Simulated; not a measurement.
# CaTlCl3: the cost of one run

Program: an electronic-structure code. Level of theory: DFT PBEsol, scalar-relativistic, plane waves, PAW. These are calculated values, not measurements.

1 further run of the same task is left out (it didn't finish).

**1. The starting structure**

The structure is monoclinic, space group Cm (No. 8). Conventional cell: a = 6.381 Å, b = 6.377 Å, c = 4.509 Å, α = 90.00°, β = 90.10°, γ = 90.00°. Ca (site symmetry m) is surrounded by 6 F at 2.25 to 2.26 Å. Around Tl (site symmetry m) lie 12 F at 3.07 to 3.32 Å. F (site symmetry 1) is surrounded by 2 Ca at 2.25 to 2.26 Å and 4 Tl at 3.12 to 3.25 Å. F (site symmetry m) is surrounded by 2 Ca at 2.25 to 2.26 Å and 4 Tl at 3.07 to 3.32 Å.

Cell or atoms stand a little off a more symmetric structure (Pm-3m at a tolerance of 0.3 Å), so results at this geometry aren't those of that ideal crystal.

Structure file:

```
CELL_PARAMETERS angstrom
3.19070 -3.18863 0.00000
3.19070 3.18863 0.00000
-0.00812 0.00000 4.50862
ATOMIC_POSITIONS crystal
Ca 0.50094 0.50094 0.48738
Tl 0.00823 0.00823 0.99386
F 0.49849 0.00042 0.48310
F 0.48850 0.48850 0.98695
F 0.00042 0.49849 0.48310
```

The structure comes from the Materials Project (structure only).

**2. Substitution of an element, cell strained: F → Cl, first probe**

The change: Cl takes all sites of F, and lengths are scaled by 1.165 as a first guess of the size; strain xx, yy, zz, yz, xz, xy = -2.3, -2.3, -2.3, +0.0, +0.0, +0.0 %.

Contents of input.yaml:

```yaml
crystal:
  lattice:
    - [3.6304153194, -3.6280623229, 0.0]
    - [3.6304153194, 3.6280623229, 0.0]
    - [-0.0092356251, 0.0, 5.1299613301]
  atoms:
    - { symbol: Ca, position: [0.500945, 0.500945, 0.487376] }
    - { symbol: Tl, position: [0.008227, 0.008227, 0.99386] }
    - { symbol: Cl, position: [0.498494, 0.000421, 0.483097] }
    - { symbol: Cl, position: [0.488499, 0.488499, 0.986947] }
    - { symbol: Cl, position: [0.000421, 0.498494, 0.483097] }
basis:
  ecutwfc: 420
kpoints:
  mp_grid: { grid: [4, 4, 4] }
hamiltonian:
  xc: pbesol
scf:
  occupations: { method: gaussian, width: 0.1 }
output:
  forces: true
  stress: true
  eigenvalues: true
```

Run with:

```console
$ dft run input.yaml --threads 1 --pin off --max-ram 1331MiB --backend cpu --events-out ev --progress --plain --runs-dir out
```

**Question.** How long does this run take on 1 thread of an x86-64 CPU, shared host, and how much memory does it need?

About 3.8 s, with a peak of 0.44 GiB.
